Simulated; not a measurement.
# GaN: a closer look at a trial structure

This session takes a relaxed cell of GaN and sets out to get its elastic tensor and get the carriers' masses.

Computed with an electronic-structure code (DFT PBE, scalar-relativistic, plane waves, PAW, unless a step's input says otherwise).

1 further run of the same task is left out (set aside as unsound or not needed).

## Step 1: The system as given

The structure is tetragonal, space group P4_2/mnm (No. 136). The conventional cell has a = 5.535 Å, b = 5.535 Å, c = 3.214 Å, α = 90.00°, β = 90.00°, γ = 90.00°. Around Ga (site symmetry m2m) lie 4 N at 1.94 to 2.00 Å. N (site symmetry m2m) has 4 Ga at 1.94 to 2.00 Å as nearest neighbours.

Coordinates:

```xyz
8
Lattice="5.5349 0.0000 0.0000 0.0000 5.5349 0.0000 0.0000 0.0000 3.2141" Properties=species:S:1:pos:R:3 pbc="T T T"
Ga    3.7604    3.7604    0.0000
Ga    0.9930    4.5420    1.6071
Ga    4.5420    0.9930    1.6071
Ga    1.7745    1.7745    0.0000
N     4.5265    4.5265    1.6071
N     1.0085    1.0085    1.6071
N     3.7759    1.7590    0.0000
N     1.7590    3.7759    0.0000
```

The cell was relaxed beforehand at this level, from a generated guess; it needn't be the stable form of this composition. At a tolerance of 0.02 Å it has space group P4_2/mnm (No. 136); it has 12.31 Å³/atom, an uncorrected energy of -0.40 eV/atom over the elements and, on its mesh, gap 1.74 eV.

## Step 2: Elastic constants, atoms relaxed

Input file input.yaml:

```yaml
crystal:
  lattice:
    - [5.5350068622, 0.0, 0.0]
    - [0.0, 5.5350068622, 0.0]
    - [0.0, 0.0, 3.2140679139]
  atoms:
    - { symbol: Ga, position: [0.6794196202, 0.6794196202, 0.0] }
    - { symbol: Ga, position: [0.1794196202, 0.8205803798, 0.5] }
    - { symbol: Ga, position: [0.8205803798, 0.1794196202, 0.5] }
    - { symbol: Ga, position: [0.3205803798, 0.3205803798, 0.0] }
    - { symbol: "N", position: [0.817803611, 0.817803611, 0.5] }
    - { symbol: "N", position: [0.182196389, 0.182196389, 0.5] }
    - { symbol: "N", position: [0.682196389, 0.317803611, 0.0] }
    - { symbol: "N", position: [0.317803611, 0.682196389, 0.0] }
basis:
  ecutwfc: 420
kpoints:
  mp_grid: { grid: [6, 6, 8] }
hamiltonian:
  xc: pbe
scf:
  occupations: { method: fixed }
output:
  forces: true
  stress: true
  eigenvalues: true
elastic:
  mode: relaxed_ion
  stencil: two_point
```

Command:

```console
$ dft run input.yaml --threads 4 --pin off --max-ram 8192MiB --backend cpu --events-out ev --progress --plain --runs-dir out
```

Output:

```text
Warning: RAYON_NUM_THREADS=4 ignored (pool sized by the plan → 4); use --threads N
Engine: dft, aarch64-unknown-linux-gnu
Pseudopotentials: kind: paw
Pseudopotential: Ga, paw, valence charge 13, recommended cutoff 420 eV (normal), Ga.paw
Pseudopotential: N, paw, valence charge 5, recommended cutoff 420 eV (normal), N.paw
Functional definition: PBE
  parameter kappa = 0.804
  parameter beta = 0.06672455060314922
  exchange = pbe_x(kappa = kappa, mu = beta*pi^2/3)
  correlation = pbe_c(beta = beta)
Crystal: 8 atoms, lattice volume = 98.467 Å³
Basis set: ecut = 420 eV, 1951 PW (Γ), exchange–correlation on 80×80×48 points (8 copies of the dense FFT grid, shifted against one another)
Bands: 44, of which v1, the nominal top of the filled ones, is band 36 counted from 1 (35 counted from 0)
Symmetry: 16 space group operations
Space group: P42/mnm (ITA 136), of the structure as read, at distance tolerance 4.6e-5 Å
k-points: 50 of 288
Non-local potential: Ga, projectors of the file, l = 0: 2, l = 1: 2, l = 2: 3, l = 3: 1
Non-local potential: N, projectors of the file, l = 0: 2, l = 1: 2, l = 2: 1
PAW form: soft (Blöchl's): semilocal exchange-correlation on the pseudo side does not see the compensation charge
PAW one-centre angular grid: Ga, 590 points (default); XC on 64 Gauss nodes
PAW one-centre angular grid: N, 110 points (default); XC on 64 Gauss nodes
Initial density: superposition of atomic densities (neutral atoms: chi_scale 0, normalization atom), corrected by the library's trained network
Initial wavefunctions: pseudopotential atomic-orbital guess
Functional: x = pbe(κ = 0.804, μ = 0.2195149727645171), c = pbe(β = 0.06672455060314922)
SCF iter   1: F=—  HF=-16671.299166 eV  |F-HF|=—  |Δ(HF+E_count)|=         —  Δρ=1.29e-3  dr2=7.99e-4  ethr=1.77e-3  ⟨swp⟩=4.9  Hψ=6871  notcnv=0  defer=288
preconditioner: auto → Resta (q_TF=auto, 2.590 Å⁻¹)  ε∞=4.8  [insulator: Δε(μ)=1.729 eV  Ē_g=16.300 eV  n_scr=38 (ndim 8)  ℏωp=31.8 eV  f_vac=0.029  ε∞_Penn≈4.8]
SCF iter   2: F=—  HF=-16671.299942 eV  |F-HF|=—  |Δ(HF+E_count)|=   7.77e-4  Δρ=6.95e-4  dr2=2.16e-4  ethr=1.11e-6  ⟨swp⟩=2.0  Hψ=4506  notcnv=0  defer=297
SCF iter   3: F=—  HF=-16671.300188 eV  |F-HF|=—  |Δ(HF+E_count)|=   2.46e-4  Δρ=2.36e-4  dr2=4.66e-5  ethr=3.00e-7  ⟨swp⟩=2.0  Hψ=3822  notcnv=0  defer=288
SCF iter   4: F=—  HF=-16671.300200 eV  |F-HF|=—  |Δ(HF+E_count)|=   1.19e-5  Δρ=7.56e-5  dr2=7.16e-6  ethr=6.48e-8  ⟨swp⟩=2.0  Hψ=3760  notcnv=0  defer=183
SCF iter   5: F=—  HF=-16671.300209 eV  |F-HF|=—  |Δ(HF+E_count)|=   9.41e-6  Δρ=3.18e-5  dr2=1.08e-6  ethr=9.94e-9  ⟨swp⟩=2.0  Hψ=3281  notcnv=0  defer=164
SCF iter   6: F=—  HF=-16671.300211 eV  |F-HF|=—  |Δ(HF+E_count)|=   1.84e-6  Δρ=5.34e-6  dr2=2.63e-8  ethr=1.50e-9  ⟨swp⟩=2.0  Hψ=3623  notcnv=0  defer=163
SCF iter   7: F=—  HF=-16671.300211 eV  |F-HF|=—  |Δ(HF+E_count)|=   2.02e-8  Δρ=9.84e-7  dr2=1.07e-9  ethr=3.65e-11  ⟨swp⟩=2.0  Hψ=3676  notcnv=0  defer=163
SCF iter   8: F=—  HF=-16671.300211 eV  |F-HF|=—  |Δ(HF+E_count)|=  4.40e-10  Δρ=3.07e-7  dr2=1.28e-10  ethr=1.48e-12  ⟨swp⟩=2.0  Hψ=3835  notcnv=0  defer=163
SCF iter   9: F=—  HF=-16671.300211 eV  |F-HF|=—  |Δ(HF+E_count)|=  6.91e-11  Δρ=1.35e-7  dr2=1.42e-11  ethr=1.78e-13 (applied; sched 1.00e-12)  ⟨swp⟩=2.0  Hψ=3837  notcnv=0  defer=163
SCF iter  10: F=—  HF=-16671.300211 eV  |F-HF|=—  |Δ(HF+E_count)|=  3.64e-12  Δρ=2.86e-8  dr2=9.82e-13  ethr=1.97e-14 (applied; sched 1.00e-12)  ⟨swp⟩=2.0  Hψ=3837  notcnv=0  defer=163
SCF iter  11: F=-16671.300211 eV  HF=-16671.300211 eV  |F-HF|=3.64e-12  |Δ(HF+E_count)|=  3.64e-12  Δρ=8.23e-9  dr2=6.01e-14  ethr=1.00e-12  ⟨swp⟩=7.8  Hψ=10368  notcnv=0
SCF 1 converged in 11 iterations: F = -16671.300211 eV  dr2 = 6.01e-14
relax step   1: F+E_penalty+E_count = -16671.30021111 eV  Δ(F+E_penalty+E_count) = +0.000e0 eV  max|allowed force component| = 3.785e-4 eV/Å  Δτ_max = 0.0000 Å  (11 SCF iters, accepted)
[... from here on, the SCF cycles and remarks between the steps are left out ...]
relax step   2: F+E_penalty+E_count = -16671.30021113 eV  Δ(F+E_penalty+E_count) = -1.974e-8 eV  max|allowed force component| = 2.445e-4 eV/Å  Δτ_max = 0.0000 Å  (8 SCF iters, accepted)
relax step   3: F+E_penalty+E_count = -16671.30021115 eV  Δ(F+E_penalty+E_count) = -1.392e-8 eV  max|allowed force component| = 5.175e-6 eV/Å  Δτ_max = 0.0000 Å  (7 SCF iters, accepted)
relax step   1: F+E_penalty+E_count = -16671.29977563 eV  Δ(F+E_penalty+E_count) = +0.000e0 eV  max|allowed force component| = 2.177e-2 eV/Å  Δτ_max = 0.0000 Å  (11 SCF iters, accepted)
relax step   2: F+E_penalty+E_count = -16671.29985657 eV  Δ(F+E_penalty+E_count) = -8.094e-5 eV  max|allowed force component| = 5.079e-3 eV/Å  Δτ_max = 0.0011 Å  (10 SCF iters, accepted)
relax step   3: F+E_penalty+E_count = -16671.29987039 eV  Δ(F+E_penalty+E_count) = -1.382e-5 eV  max|allowed force component| = 2.004e-3 eV/Å  Δτ_max = 0.0008 Å  (9 SCF iters, accepted)
relax step   4: F+E_penalty+E_count = -16671.29987228 eV  Δ(F+E_penalty+E_count) = -1.891e-6 eV  max|allowed force component| = 7.916e-4 eV/Å  Δτ_max = 0.0006 Å  (9 SCF iters, accepted)
relax step   5: F+E_penalty+E_count = -16671.29987241 eV  Δ(F+E_penalty+E_count) = -1.338e-7 eV  max|allowed force component| = 8.617e-6 eV/Å  Δτ_max = 0.0001 Å  (8 SCF iters, accepted)
relax step   1: F+E_penalty+E_count = -16671.29973863 eV  Δ(F+E_penalty+E_count) = +0.000e0 eV  max|allowed force component| = 2.103e-2 eV/Å  Δτ_max = 0.0000 Å  (11 SCF iters, accepted)
relax step   2: F+E_penalty+E_count = -16671.29982703 eV  Δ(F+E_penalty+E_count) = -8.840e-5 eV  max|allowed force component| = 3.091e-3 eV/Å  Δτ_max = 0.0025 Å  (10 SCF iters, accepted)
relax step   3: F+E_penalty+E_count = -16671.29982702 eV  Δ(F+E_penalty+E_count) = +7.720e-9 eV  max|allowed force component| = 3.496e-3 eV/Å  Δτ_max = 0.0007 Å  (9 SCF iters, rejected (line search))
relax step   4: F+E_penalty+E_count = -16671.29983092 eV  Δ(F+E_penalty+E_count) = -3.892e-6 eV  max|allowed force component| = 1.307e-4 eV/Å  Δτ_max = 0.0004 Å  (9 SCF iters, accepted)
relax step   5: F+E_penalty+E_count = -16671.29983093 eV  Δ(F+E_penalty+E_count) = -1.024e-8 eV  max|allowed force component| = 2.400e-6 eV/Å  Δτ_max = 0.0000 Å  (8 SCF iters, accepted)
relax step   1: F+E_penalty+E_count = -16671.29972279 eV  Δ(F+E_penalty+E_count) = +0.000e0 eV  max|allowed force component| = 1.747e-2 eV/Å  Δτ_max = 0.0000 Å  (11 SCF iters, accepted)
relax step   2: F+E_penalty+E_count = -16671.29979214 eV  Δ(F+E_penalty+E_count) = -6.935e-5 eV  max|allowed force component| = 2.527e-4 eV/Å  Δτ_max = 0.0010 Å  (10 SCF iters, accepted)
relax step   3: F+E_penalty+E_count = -16671.29979216 eV  Δ(F+E_penalty+E_count) = -1.608e-8 eV  max|allowed force component| = 4.036e-6 eV/Å  Δτ_max = 0.0000 Å  (8 SCF iters, accepted)
relax step   1: F+E_penalty+E_count = -16671.29973308 eV  Δ(F+E_penalty+E_count) = +0.000e0 eV  max|allowed force component| = 1.711e-2 eV/Å  Δτ_max = 0.0000 Å  (11 SCF iters, accepted)
relax step   2: F+E_penalty+E_count = -16671.29980014 eV  Δ(F+E_penalty+E_count) = -6.706e-5 eV  max|allowed force component| = 3.326e-4 eV/Å  Δτ_max = 0.0010 Å  (10 SCF iters, accepted)
relax step   3: F+E_penalty+E_count = -16671.29980016 eV  Δ(F+E_penalty+E_count) = -2.680e-8 eV  max|allowed force component| = 1.067e-6 eV/Å  Δτ_max = 0.0000 Å  (7 SCF iters, accepted)
relax step   1: F+E_penalty+E_count = -16671.30004646 eV  Δ(F+E_penalty+E_count) = +0.000e0 eV  max|allowed force component| = 1.780e-2 eV/Å  Δτ_max = 0.0000 Å  (10 SCF iters, accepted)
relax step   2: F+E_penalty+E_count = -16671.30008756 eV  Δ(F+E_penalty+E_count) = -4.109e-5 eV  max|allowed force component| = 2.286e-3 eV/Å  Δτ_max = 0.0008 Å  (9 SCF iters, accepted)
relax step   3: F+E_penalty+E_count = -16671.30008837 eV  Δ(F+E_penalty+E_count) = -8.100e-7 eV  max|allowed force component| = 3.331e-4 eV/Å  Δτ_max = 0.0002 Å  (8 SCF iters, accepted)
relax step   4: F+E_penalty+E_count = -16671.30008841 eV  Δ(F+E_penalty+E_count) = -4.683e-8 eV  max|allowed force component| = 4.449e-4 eV/Å  Δτ_max = 0.0001 Å  (8 SCF iters, accepted)
relax step   5: F+E_penalty+E_count = -16671.30008844 eV  Δ(F+E_penalty+E_count) = -2.759e-8 eV  max|allowed force component| = 1.619e-6 eV/Å  Δτ_max = 0.0000 Å  (7 SCF iters, accepted)
relax step   1: F+E_penalty+E_count = -16671.30004646 eV  Δ(F+E_penalty+E_count) = +0.000e0 eV  max|allowed force component| = 1.780e-2 eV/Å  Δτ_max = 0.0000 Å  (10 SCF iters, accepted)
relax step   2: F+E_penalty+E_count = -16671.30008835 eV  Δ(F+E_penalty+E_count) = -4.189e-5 eV  max|allowed force component| = 3.960e-4 eV/Å  Δτ_max = 0.0011 Å  (8 SCF iters, accepted)
relax step   3: F+E_penalty+E_count = -16671.30008832 eV  Δ(F+E_penalty+E_count) = +2.984e-8 eV  max|allowed force component| = 4.565e-4 eV/Å  Δτ_max = 0.0001 Å  (8 SCF iters, rejected (line search))
relax step   4: F+E_penalty+E_count = -16671.30008844 eV  Δ(F+E_penalty+E_count) = -8.901e-8 eV  max|allowed force component| = 1.116e-5 eV/Å  Δτ_max = 0.0001 Å  (8 SCF iters, accepted)
relax step   1: F+E_penalty+E_count = -16671.30004155 eV  Δ(F+E_penalty+E_count) = +0.000e0 eV  max|allowed force component| = 3.112e-3 eV/Å  Δτ_max = 0.0000 Å  (11 SCF iters, accepted)
relax step   2: F+E_penalty+E_count = -16671.30004341 eV  Δ(F+E_penalty+E_count) = -1.852e-6 eV  max|allowed force component| = 9.286e-4 eV/Å  Δτ_max = 0.0002 Å  (8 SCF iters, accepted)
relax step   3: F+E_penalty+E_count = -16671.30004353 eV  Δ(F+E_penalty+E_count) = -1.259e-7 eV  max|allowed force component| = 1.836e-4 eV/Å  Δτ_max = 0.0001 Å  (8 SCF iters, accepted)
relax step   4: F+E_penalty+E_count = -16671.30004354 eV  Δ(F+E_penalty+E_count) = -5.788e-9 eV  max|allowed force component| = 5.150e-5 eV/Å  Δτ_max = 0.0000 Å  (7 SCF iters, accepted)
relax step   5: F+E_penalty+E_count = -16671.30004354 eV  Δ(F+E_penalty+E_count) = -3.674e-10 eV  max|allowed force component| = 7.118e-7 eV/Å  Δτ_max = 0.0000 Å  (6 SCF iters, accepted)
relax step   1: F+E_penalty+E_count = -16671.30004155 eV  Δ(F+E_penalty+E_count) = +0.000e0 eV  max|allowed force component| = 3.112e-3 eV/Å  Δτ_max = 0.0000 Å  (11 SCF iters, accepted)
relax step   2: F+E_penalty+E_count = -16671.30004354 eV  Δ(F+E_penalty+E_count) = -1.983e-6 eV  max|allowed force component| = 6.957e-5 eV/Å  Δτ_max = 0.0002 Å  (8 SCF iters, accepted)
relax step   3: F+E_penalty+E_count = -16671.30004354 eV  Δ(F+E_penalty+E_count) = -4.620e-10 eV  max|allowed force component| = 8.841e-6 eV/Å  Δτ_max = 0.0000 Å  (6 SCF iters, accepted)
iter 1 solved again at ethr=1.00e-12 eV; its pass at ethr=3.10e-3 eV (dr2=1.71e-10 eV) is discarded
SCF iter   1: F=—  HF=-16671.300062 eV  |F-HF|=—  |Δ(HF+E_count)|=         —  Δρ=9.35e-7  dr2=1.94e-10  ethr=1.00e-12  ⟨swp⟩=2.0  Hψ=10652  notcnv=0  defer=209
SCF iter   2: F=—  HF=-16671.300044 eV  |F-HF|=—  |Δ(HF+E_count)|=   1.83e-5  Δρ=4.25e-7  dr2=3.77e-11  ethr=2.69e-13 (applied; sched 1.00e-12)  ⟨swp⟩=3.0  Hψ=7323  notcnv=0  defer=209
SCF iter   3: F=—  HF=-16671.300044 eV  |F-HF|=—  |Δ(HF+E_count)|=  1.82e-11  Δρ=2.91e-7  dr2=1.81e-11  ethr=5.24e-14 (applied; sched 1.00e-12)  ⟨swp⟩=1.0  Hψ=2651  notcnv=0  defer=209
SCF iter   4: F=—  HF=-16671.300044 eV  |F-HF|=—  |Δ(HF+E_count)|=  3.64e-12  Δρ=2.20e-7  dr2=1.05e-11  ethr=2.52e-14 (applied; sched 1.00e-12)  ⟨swp⟩=1.0  Hψ=2651  notcnv=0  defer=209
SCF iter   5: F=—  HF=-16671.300044 eV  |F-HF|=—  |Δ(HF+E_count)|=  3.64e-12  Δρ=1.38e-7  dr2=4.24e-12  ethr=1.46e-14 (applied; sched 1.00e-12)  ⟨swp⟩=1.0  Hψ=2651  notcnv=0  defer=209
SCF iter   6: F=—  HF=-16671.300044 eV  |F-HF|=—  |Δ(HF+E_count)|=  3.64e-12  Δρ=1.03e-7  dr2=2.36e-12  ethr=5.90e-15 (applied; sched 1.00e-12)  ⟨swp⟩=1.0  Hψ=2651  notcnv=0  defer=209
SCF iter   7: F=—  HF=-16671.300044 eV  |F-HF|=—  |Δ(HF+E_count)|=  7.28e-12  Δρ=8.17e-8  dr2=1.48e-12  ethr=3.28e-15 (applied; sched 1.00e-12)  ⟨swp⟩=1.0  Hψ=2651  notcnv=0  defer=209
SCF iter   8: F=—  HF=-16671.300044 eV  |F-HF|=—  |Δ(HF+E_count)|=    0.00e0  Δρ=5.50e-8  dr2=6.74e-13  ethr=2.06e-15 (applied; sched 1.00e-12)  ⟨swp⟩=1.0  Hψ=2651  notcnv=0  defer=209
SCF iter   9: F=—  HF=-16671.300044 eV  |F-HF|=—  |Δ(HF+E_count)|=    0.00e0  Δρ=3.93e-8  dr2=3.43e-13  ethr=9.36e-16 (applied; sched 1.00e-12)  ⟨swp⟩=1.0  Hψ=2651  notcnv=0  defer=209
SCF iter  10: F=-16671.300044 eV  HF=-16671.300044 eV  |F-HF|=3.64e-12  |Δ(HF+E_count)|=  3.64e-12  Δρ=2.87e-10  dr2=1.31e-16  ethr=1.00e-12  ⟨swp⟩=2.6  Hψ=9501  notcnv=0
SCF 45 converged in 10 iterations: F = -16671.300044 eV  dr2 = 1.31e-16
SCF converged after 10 iterations
Free energy (F): -16671.300211 eV
Harris-Foulkes:  -16671.300211 eV  (|F-HF|=3.64e-12)
Internal energy: -16671.300211 eV  (E = F + TS)
E sigma→0 (E₀):  -16671.300211 eV
Fermi energy:    8.580161 eV
--- Per-component energies (eV) ---
  E_band       = -93.556218
  E_kinetic    = 983.818311
  E_local      = -8246.118756  (includes V_loc(G=0)·N_el)
  E_nonlocal   = 1897.583009
  E_hartree    = 3777.957236
  E_xc         = -513.190897
  E_vxc        = -533.827848  (∫ρ·V_xc dr)
  E_paw        = -8482.012105  (= ΣΔE_a)
  E_vpaw       = -1750.925444  (= ΣTr[D̂ρ^β])
  E_aug_tail   = 0.000039  (compensation charges beyond the density's cutoff)
  E_ewald      = -6089.337047
  E_smearing   = -0.000000  (= −TS)
  E_closure    = -0.000000  (closes the sum)
  Σ components = -16671.300211   (vs F -16671.300211, Δ=0.00e0)
--- Forces (eV/Å), atoms counted from 1 ---
  atom   1  Ga    -0.00000521    -0.00000521     0.00000000
  atom   2  Ga    -0.00000521     0.00000521     0.00000000
  atom   3  Ga     0.00000521    -0.00000521     0.00000000
  atom   4  Ga     0.00000521     0.00000521     0.00000000
  atom   5  N      0.00000071     0.00000071     0.00000000
  atom   6  N     -0.00000071    -0.00000071     0.00000000
  atom   7  N     -0.00000071     0.00000071     0.00000000
  atom   8  N      0.00000071    -0.00000071     0.00000000
  max |Σ_I F_I| component: 6.94e-18 eV/Å
--- Stress (GPa, compression-positive) ---
       -0.000934       0.000000       0.000000
        0.000000      -0.000934       0.000000
        0.000000       0.000000       0.001719
  P = ⅓ Tr σ = -0.0000 GPa (-0.000 kbar)
--- Band table (eV; the first three rows and the last of 50) ---
  k-point 0: bands = ["-7.0768", "-6.3218", "-6.3218", "-6.1642", "-4.8839", "-4.8826", "-4.8326", "-4.8326", "-4.7679", "-4.7364", "-4.7364", "-4.7005", "-4.6499", "-4.6334", "-4.6198", "-4.5774", "-4.5415", "-4.5415", "-4.5396", "-4.5396", "-4.5182", "-3.2433", "-3.2433", "-3.2315", "1.6822", "3.5069", "3.8105", "3.8105", "6.0110", "6.0179", "7.5694", "7.5694", "8.4277", "8.4695", "8.5802", "8.5802", "10.3179", "13.1876", "13.1876", "13.5055", "15.6555", "16.7429", "17.6898", "17.7271"]
[... 3 lines left out ...]
--- Elastic constants: 4 strain directions × 2 members + reference (group order 16) ---
  dense FFT box of the reference and of every strained cell: 40×40×24
  strains applied: 11, 33, 23, 12; error gains: componentwise 1.00 (the most a stress slope's error grows in a printed constant), spectral 1.41 (1 for all six strains in a standard setting)
  reference relaxed by the batch: 3 steps; max|allowed force component| 3.78e-4 eV/Å at the deck's positions, 5.17e-6 at the last accepted step, 5.21e-6 by the solve of record
  largest displacement 2.1e-5 Å; the constants are those of the deck's cell at these positions:
  atoms:
    - { symbol: Ga, position: [0.6794180959481323, 0.6794180959481323, 0.0] }
    - { symbol: Ga, position: [0.17941809594813218, 0.8205819040518679, 0.5] }
    - { symbol: Ga, position: [0.8205819040518679, 0.17941809594813218, 0.5] }
    - { symbol: Ga, position: [0.3205819040518678, 0.3205819040518678, 0.0] }
    - { symbol: N, position: [0.8178063204354244, 0.8178063204354244, 0.5] }
    - { symbol: N, position: [0.18219367956457566, 0.18219367956457566, 0.5] }
    - { symbol: N, position: [0.6821936795645758, 0.3178063204354243, 0.0] }
    - { symbol: N, position: [0.3178063204354243, 0.6821936795645758, 0.0] }
  C = ∂σ_k/∂η_j (tension-positive GPa; Voigt order 11 22 33 23 13 12):
       249.545    107.218    101.923      0.000      0.000     -0.000
       107.218    249.545    101.923      0.000      0.000     -0.000
       101.919    101.919    346.107      0.000      0.000     -0.000
         0.000      0.000      0.000     83.389      0.000      0.000
         0.000      0.000      0.000      0.000     83.389      0.000
        -0.000     -0.000      0.000      0.000      0.000     93.816
  reference stress σ⁰ (GPa):      0.001      0.001     -0.002     -0.000     -0.000     -0.000
  C* (energy form; C + prestress term) asymmetry max|C*_kj − C*_jk| = 5.902e-3 GPa — a small one proves nothing (zero by symmetry where the batch's group is 432, −43m or m−3m); a large one is finite-difference/SCF noise where every solve meets its electron count
  moduli (Voigt/Reuss/Hill, GPa): K = 163.04/160.15/161.59   G = 87.73/85.88/86.80   E = 220.87   ν = 0.272
  mechanically stable: yes (min eigenvalue of sym C = 83.39 GPa)
  strain η (Voigt 11):  stress-route row diagonal C_11 = 249.55 GPa, energy-path curvature d²(F+E_count+ΔE)/dδ²/Ω₀ = 249.86 GPa
         δ    σ_11 (GPa)             F (eV)   n_scf  n_hpsi   n_pw
    -2.000e-3      -0.4989      -16671.2998724      10   57802   1954   relax 5 steps, max|allowed force component| 8.62e-6 eV/Å
     2.000e-3       0.4993      -16671.2998309      10   58125   1954   relax 5 steps, max|allowed force component| 2.40e-6 eV/Å
  strain η (Voigt 33):  stress-route row diagonal C_33 = 346.11 GPa, energy-path curvature d²(F+E_count+ΔE)/dδ²/Ω₀ = 346.20 GPa
         δ    σ_33 (GPa)             F (eV)   n_scf  n_hpsi   n_pw
    -2.000e-3      -0.6962      -16671.2997922      10   36386   1951   relax 3 steps, max|allowed force component| 4.04e-6 eV/Å
     2.000e-3       0.6882      -16671.2998002      10   35722   1962   relax 3 steps, max|allowed force component| 1.07e-6 eV/Å
  strain η (Voigt 23):  stress-route row diagonal C_44 = 83.39 GPa, energy-path curvature d²(F+E_count+ΔE)/dδ²/Ω₀ = 83.60 GPa
         δ    σ_23 (GPa)             F (eV)   n_scf  n_hpsi   n_pw
    -2.000e-3      -0.1668      -16671.3000884      10   74964   1958   relax 5 steps, max|allowed force component| 1.62e-6 eV/Å
     2.000e-3       0.1668      -16671.3000884      10   74017   1958   relax 4 steps, max|allowed force component| 1.12e-5 eV/Å
  strain η (Voigt 12):  stress-route row diagonal C_66 = 93.82 GPa, energy-path curvature d²(F+E_count+ΔE)/dδ²/Ω₀ = 94.04 GPa
         δ    σ_12 (GPa)             F (eV)   n_scf  n_hpsi   n_pw
    -2.000e-3      -0.1876      -16671.3000435      10   47059   1954   relax 5 steps, max|allowed force component| 7.12e-7 eV/Å
     2.000e-3       0.1876      -16671.3000435      10   47259   1954   relax 3 steps, max|allowed force component| 8.84e-6 eV/Å
```

Run time: 3.8 min. Hardware: 4 threads of Arm Neoverse V1, shared host; peak memory 0.72 GiB.

What follows for a polycrystal (Hill averages; density 5.648 g/cm³):

| quantity | value |
| --- | --- |
| bulk modulus B | 161.6 GPa |
| shear modulus G | 86.8 GPa |
| B/G | 1.86 |
| universal anisotropy index | 0.13 |
| sound speeds v_l, v_t | 7007, 3920 m/s |
| Debye temperature Θ | 563 K |

Young's modulus by Cartesian direction:

```
direction  E (GPa)
(1, 0, 0)      192
(0, 1, 0)      192
(0, 0, 1)      288
(1, 1, 0)      230
(1, 0, 1)      214
(0, 1, 1)      214
(1, 1, 1)      220
```

(Part 1 of 2 ends here.)
